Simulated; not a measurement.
# Ba2Sn: a trial structure relaxed, part 3 of 4

Where does Ba2Sn go from the start given, 2H molybdenite type (P6_3/mmc, No. 194)?

DFT PBE, scalar-relativistic, plane waves, PAW. Earlier steps stand in the parts before.

**4. Coarse relaxation**

input.yaml reads:

```yaml
crystal:
  lattice:
    - [5.0685805173, 0.0, 0.0]
    - [-2.5342902586, 4.3895194891, 0.0]
    - [0.0, 0.0, 14.8260559588]
  atoms:
    - { symbol: Ba, position: [0.3333333333, 0.6666666667, 0.6244919018] }
    - { symbol: Ba, position: [0.6666666667, 0.3333333333, 0.1244919018] }
    - { symbol: Ba, position: [0.3333333333, 0.6666666667, 0.8755080982] }
    - { symbol: Ba, position: [0.6666666667, 0.3333333333, 0.3755080982] }
    - { symbol: Sn, position: [0.3333333333, 0.6666666667, 0.25] }
    - { symbol: Sn, position: [0.6666666667, 0.3333333333, 0.75] }
basis:
  ecutwfc: 420
kpoints:
  mp_grid: { grid: [6, 6, 2] }
hamiltonian:
  xc: pbe
scf:
  occupations: { method: gaussian, width: 0.1 }
  lower_state_search: "off"
output:
  forces: true
  stress: true
  eigenvalues: true
relax:
  adjacent_minimum: "off"
  f_tol: 0.04
  max_steps: 70
  cell: { stress_tol: 0.4 }
```

Run with:

```sh
$ dft run input.yaml --threads 1 --pin off --max-ram 2560MiB --backend cpu --events-out ev --progress --plain --runs-dir out
```

The log of the run:

```text
Warning: RAYON_NUM_THREADS=1 ignored (pool sized by the plan → 1); use --threads N
Engine: dft, aarch64-unknown-linux-gnu
Pseudopotentials: kind: paw
Pseudopotential: Ba, paw, valence charge 10, recommended cutoff 420 eV (normal), Ba.paw
Pseudopotential: Sn, paw, valence charge 14, recommended cutoff 420 eV (normal), Sn.paw
Functional definition: PBE
  parameter kappa = 0.804
  parameter beta = 0.06672455060314922
  exchange = pbe_x(kappa = kappa, mu = beta*pi^2/3)
  correlation = pbe_c(beta = beta)
Crystal: 6 atoms, lattice volume = 329.859 Å³
Basis set: ecut = 420 eV, 6511 PW (Γ), exchange–correlation on 72×72×200 points (8 copies of the dense FFT grid, shifted against one another)
Bands: 41, of which v1, the nominal top of the filled ones, is band 34 counted from 1 (33 counted from 0)
Symmetry: 24 space group operations
Space group: P63/mmc (ITA 194), of the structure as read, at distance tolerance 6.9e-5 Å
k-points: 14 of 72
Non-local potential: Ba, projectors of the file, l = 0: 3, l = 1: 2, l = 2: 2, l = 3: 2
Non-local potential: Sn, projectors of the file, l = 0: 2, l = 1: 2, l = 2: 2, l = 3: 2
PAW form: soft (Blöchl's): semilocal exchange-correlation on the pseudo side does not see the compensation charge
PAW one-centre angular grid: Ba, 194 points (default); XC on 64 Gauss nodes
PAW one-centre angular grid: Sn, 590 points (default); XC on 64 Gauss nodes
Initial density: superposition of atomic densities (neutral atoms: chi_scale 0, normalization atom), corrected by the library's trained network
Initial wavefunctions: pseudopotential atomic-orbital guess
Functional: x = pbe(κ = 0.804, μ = 0.2195149727645171), c = pbe(β = 0.06672455060314922)
SCF iter   1: F=—  HF=-35848.275686 eV  |F-HF|=—  |Δ(HF+E_count)|=         —  Δρ=1.69e-3  dr2=4.40e-2  ethr=1.77e-3  ⟨swp⟩=12.1  Hψ=3252  notcnv=0
preconditioner: auto → Kerker (q_TF=auto, 2.097 Å⁻¹)  [metal: Δε(μ)=0.063 eV  Ē_g=3.116 eV  σ=0.100 eV  W_gap=0.34  n_scr=50 (ndim 8)  ℏωp=8.2 eV  f_vac=0.000  D(μ)=5.59/eV (n_scr^D=38)]
SCF iter   2: F=—  HF=-35848.271745 eV  |F-HF|=—  |Δ(HF+E_count)|=   3.94e-3  Δρ=1.08e-3  dr2=1.48e-2  ethr=6.47e-5  ⟨swp⟩=1.9  Hψ=813  notcnv=0
SCF iter   3: F=—  HF=-35848.271064 eV  |F-HF|=—  |Δ(HF+E_count)|=   6.81e-4  Δρ=4.41e-4  dr2=1.56e-3  ethr=2.17e-5  ⟨swp⟩=2.6  Hψ=787  notcnv=0  defer=1
SCF iter   4: F=—  HF=-35848.271010 eV  |F-HF|=—  |Δ(HF+E_count)|=   5.40e-5  Δρ=2.04e-4  dr2=2.87e-4  ethr=2.29e-6  ⟨swp⟩=2.1  Hψ=981  notcnv=0  defer=1
SCF iter   5: F=—  HF=-35848.271050 eV  |F-HF|=—  |Δ(HF+E_count)|=   3.93e-5  Δρ=5.77e-5  dr2=3.27e-5  ethr=4.23e-7  ⟨swp⟩=3.0  Hψ=1029  notcnv=0  defer=1
SCF iter   6: F=—  HF=-35848.270944 eV  |F-HF|=—  |Δ(HF+E_count)|=   1.05e-4  Δρ=2.37e-5  dr2=3.78e-6  ethr=4.81e-8  ⟨swp⟩=2.0  Hψ=645  notcnv=0  defer=1
SCF iter   7: F=—  HF=-35848.270946 eV  |F-HF|=—  |Δ(HF+E_count)|=   1.97e-6  Δρ=5.38e-6  dr2=2.64e-7  ethr=5.56e-9  ⟨swp⟩=2.1  Hψ=713  notcnv=0  defer=1
SCF iter   8: F=-35848.270946 eV  HF=-35848.270946 eV  |F-HF|=3.22e-9  |Δ(HF+E_count)|=   9.29e-8  Δρ=2.11e-6  dr2=4.05e-8  ethr=1.47e-10  ⟨swp⟩=11.9  Hψ=2863  notcnv=0
SCF 1 converged in 8 iterations: F = -35848.270946 eV  dr2 = 4.05e-8
relax step   1: F+E_penalty+E_count = -35848.27094628 eV  Δ(F+E_penalty+E_count) = +0.000e0 eV  max|allowed force component| = 1.797e-2 eV/Å  Δτ_max = 0.0000 Å  P = +0.116 GPa  Ω = 329.859 Å³  (8 SCF iters, dr2 threshold 1.00e-7 eV, accepted)
Initial density: handed on by an earlier stage of this run
Initial wavefunctions: pseudopotential atomic-orbital guess (no wavefunctions were taken with the density)
iter 1 solved again at ethr=1.23e-6 eV; its pass at ethr=3.10e-3 eV (dr2=8.40e-4 eV) is discarded
SCF iter   1: F=—  HF=-35848.271059 eV  |F-HF|=—  |Δ(HF+E_count)|=         —  Δρ=3.05e-6  dr2=7.67e-8  ethr=1.23e-6  ⟨swp⟩=3.1  Hψ=4595  notcnv=0
eigensolver tolerance schedule: the retry pair's looser diagonalisation over-reported the residual by 10940.72 of it (diagonalisation noise at an unbounded share of the residual, at the tolerance the schedule requests for it); recorded, not acted on — ethr = c·dr2/N_el stays at c = 1.0e-1
preconditioner: auto → Resta (q_TF=auto, 2.097 Å⁻¹)  ε∞=7.7  [insulator: Δε(μ)=0.101 eV  Ē_g=3.150 eV  σ=0.100 eV  W_gap=0.53  n_scr=50 (ndim 8)  ℏωp=8.2 eV  f_vac=0.000  D(μ)=4.08/eV (n_scr^D=24)  ε∞_Penn≈7.7]
SCF iter   2: F=—  HF=-35848.270946 eV  |F-HF|=—  |Δ(HF+E_count)|=   1.13e-4  Δρ=1.65e-6  dr2=2.71e-8  ethr=1.13e-10  ⟨swp⟩=4.0  Hψ=1594  notcnv=0
SCF iter   3: F=—  HF=-35848.270946 eV  |F-HF|=—  |Δ(HF+E_count)|=  4.15e-10  Δρ=1.07e-6  dr2=1.18e-8  ethr=3.98e-11  ⟨swp⟩=1.1  Hψ=606  notcnv=0
SCF iter   4: F=-35848.270946 eV  HF=-35848.270946 eV  |F-HF|=2.68e-9  |Δ(HF+E_count)|=   3.72e-9  Δρ=5.74e-7  dr2=3.15e-9  ethr=5.65e-12  ⟨swp⟩=5.8  Hψ=2879  notcnv=0
SCF 2 converged in 4 iterations: F = -35848.270946 eV  dr2 = 3.15e-9
relax step   2: F+E_penalty+E_count = -35848.27094629 eV  Δ(F+E_penalty+E_count) = -6.970e-9 eV  max|allowed force component| = 1.795e-2 eV/Å  Δτ_max = 0.0000 Å  P = +0.116 GPa  Ω = 329.859 Å³  stress off target by 2.03e-1 GPa  SCF on the basis re-selected at this cell (its energy is not comparable with the rows above)  (4 SCF iters)
basis re-selected at this cell: Δ(F+E_penalty+E_count) = -6.970e-9 eV, ΔP = -0.000 GPa vs the last step (what re-selecting the basis moved, of the pressure what is left beyond the Pulay correction that the steps carried, after the strain that the cell walked since its last selection, with what the two solves' SCF thresholds leave and, on support functions, any second-order correction that the steps lacked; it is no measure of the basis error at this ecutwfc). This SCF's stress stands 2.03e-1 GPa from its target on what of the cell is left free (relax.cell.stress_tol is 4.00e-1 GPa) and its largest allowed force component is 1.80e-2 eV/Å (relax.f_tol is 4.00e-2 eV/Å): within both
SCF converged after 4 iterations
Free energy (F): -35848.270946 eV
Harris-Foulkes:  -35848.270946 eV  (|F-HF|=2.68e-9)
Internal energy: -35848.250538 eV  (E = F + TS)
E sigma→0 (E₀):  -35848.260742 eV
Entropy (-TS):   -0.020409 eV (-3.401 meV/atom)
Fermi energy:    5.703410 eV
--- Per-component energies (eV) ---
  E_band       = -607.074109
  E_kinetic    = 1044.388042
  E_local      = -4875.448938  (includes V_loc(G=0)·N_el)
  E_nonlocal   = 163.884396
  E_hartree    = 2322.906024
  E_xc         = -1433.467195
  E_vxc        = -729.712544  (∫ρ·V_xc dr)
  E_paw        = -29177.243227  (= ΣΔE_a)
  E_vpaw       = -855.999865  (= ΣTr[D̂ρ^β])
  E_aug_tail   = -0.000009  (compensation charges beyond the density's cutoff)
  E_ewald      = -3893.269631
  E_smearing   = -0.020409  (= −TS)
  E_closure    = 0.000000  (closes the sum)
  Σ components = -35848.270946   (vs F -35848.270946, Δ=0.00e0)
--- Forces (eV/Å), atoms counted from 1 ---
  atom   1  Ba    -0.00000000    -0.00000000    -0.01795119
  atom   2  Ba     0.00000000    -0.00000000    -0.01795119
  atom   3  Ba     0.00000000     0.00000000     0.01795119
  atom   4  Ba     0.00000000    -0.00000000     0.01795119
  atom   5  Sn    -0.00000000    -0.00000000    -0.00000000
  atom   6  Sn     0.00000000     0.00000000     0.00000000
  max |Σ_I F_I| component: 6.94e-18 eV/Å
--- Stress (GPa, compression-positive) ---
        0.203250       0.000000       0.000000
        0.000000       0.203250      -0.000000
        0.000000      -0.000000      -0.059361
  P = ⅓ Tr σ = 0.1157 GPa (1.157 kbar)
--- Band table (eV; the first three rows and the last of 14) ---
  k-point 0: bands = ["-22.8019", "-22.7913", "-22.7458", "-22.7350", "-14.5563", "-14.5563", "-14.5563", "-14.5563", "-14.5462", "-14.5462", "-14.5232", "-14.5232", "-14.5232", "-14.5232", "-8.4577", "-8.3395", "-7.9456", "-7.9456", "-7.9194", "-7.9194", "-7.8860", "-7.8703", "-7.8703", "-7.8433", "-7.8433", "-7.7457", "-0.6003", "-0.5136", "3.5884", "4.3083", "4.9361", "5.5162", "5.5162", "5.6476", "5.6476", "6.3562", "6.8645", "7.1699", "7.3081", "7.3081", "7.6497"]
  k-point 1: bands = ["-22.7971", "-22.7971", "-22.7399", "-22.7399", "-14.5563", "-14.5563", "-14.5563", "-14.5563", "-14.5462", "-14.5462", "-14.5232", "-14.5232", "-14.5232", "-14.5232", "-8.4055", "-8.4055", "-7.9348", "-7.9348", "-7.9348", "-7.9348", "-7.8545", "-7.8545", "-7.8545", "-7.8545", "-7.8090", "-7.8090", "-0.5573", "-0.5573", "3.8287", "3.8287", "5.5777", "5.5777", "5.5777", "5.5777", "5.7490", "5.7490", "6.9252", "6.9252", "7.4954", "7.4954", "7.4954"]
  k-point 2: bands = ["-22.7999", "-22.7906", "-22.7440", "-22.7345", "-14.5565", "-14.5565", "-14.5559", "-14.5559", "-14.5458", "-14.5458", "-14.5228", "-14.5227", "-14.5224", "-14.5224", "-8.4404", "-8.3400", "-7.9809", "-7.9605", "-7.9567", "-7.9262", "-7.9036", "-7.8928", "-7.8782", "-7.8534", "-7.8468", "-7.7458", "-0.5001", "-0.4400", "3.8667", "4.5356", "4.5376", "5.2573", "5.5546", "5.6363", "5.8121", "6.3829", "6.4919", "7.1070", "7.2538", "7.3374", "7.5211"]
  k-point 13: bands = ["-22.7904", "-22.7904", "-22.7353", "-22.7353", "-14.5579", "-14.5579", "-14.5540", "-14.5540", "-14.5443", "-14.5443", "-14.5204", "-14.5204", "-14.5203", "-14.5203", "-8.3554", "-8.3554", "-8.0693", "-8.0693", "-8.0274", "-8.0274", "-7.9423", "-7.9423", "-7.9162", "-7.9162", "-7.7896", "-7.7896", "-0.1918", "-0.1918", "4.6353", "4.6353", "4.9336", "4.9336", "5.4347", "5.4347", "6.0506", "6.0506", "6.2430", "6.2430", "7.1421", "7.1421", "7.9188"]
--- Relaxed structure (1 steps of the walk, 1 accepted, 1 SCFs on fresh bases) ---
  F+E_penalty+E_count = -35848.27094629 eV   max|allowed force component| = 1.795e-2 eV/Å   (the final SCF, on the basis selected at the relaxed cell)
  cell:  # Å, volume = 329.8595 Å³
    - [5.068580517294993, -2.8867542129880816e-11, 0.0]
    - [-2.5342902586224967, 4.389519489118769, 0.0]
    - [0.0, 0.0, 14.8260559588]
  atoms:
    - { symbol: Ba, position: [0.33333333333333326, 0.6666666666666665, 0.6244919018] }
    - { symbol: Ba, position: [0.6666666666666665, 0.33333333333333326, 0.1244919018] }
    - { symbol: Ba, position: [0.33333333333333326, 0.6666666666666665, 0.8755080982] }
    - { symbol: Ba, position: [0.6666666666666665, 0.33333333333333326, 0.3755080982] }
    - { symbol: Sn, position: [0.33333333333333326, 0.6666666666666665, 0.24999999999999997] }
    - { symbol: Sn, position: [0.6666666666666665, 0.33333333333333326, 0.75] }
```

Run time: 28 s. Hardware: 1 thread of Arm Neoverse V1, shared host; peak memory 0.58 GiB.

The steps of the relaxation:

```csv
step,energy from step 1 (eV/cell),largest force component (eV/Å),pressure (GPa),volume (Å³)
1,0.0000,0.0180,0.12,329.86
2,0.0000,0.0180,0.12,329.86
```

Step 1 is the start. Step 2 repeats the geometry before it on a plane-wave basis chosen anew for that cell, so its energy need not be comparable with the rows above.

|  | before | after | change |
| --- | --- | --- | --- |
| a (Å) | 5.069 | 5.069 | 0.0 % |
| b (Å) | 5.069 | 5.069 | 0.0 % |
| c (Å) | 14.826 | 14.826 | 0.0 % |
| volume (Å³/atom) | 54.98 | 54.98 | 0.0 % |
| shortest distance (Å) | 3.468 | 3.468 | 0.0 % |
| space group (0.01 Å) | P6_3/mmc | P6_3/mmc | same |

The run keeps the 24 symmetry operations of the start, so it could not have lowered the symmetry.

(Continued in part 4 of 4.)
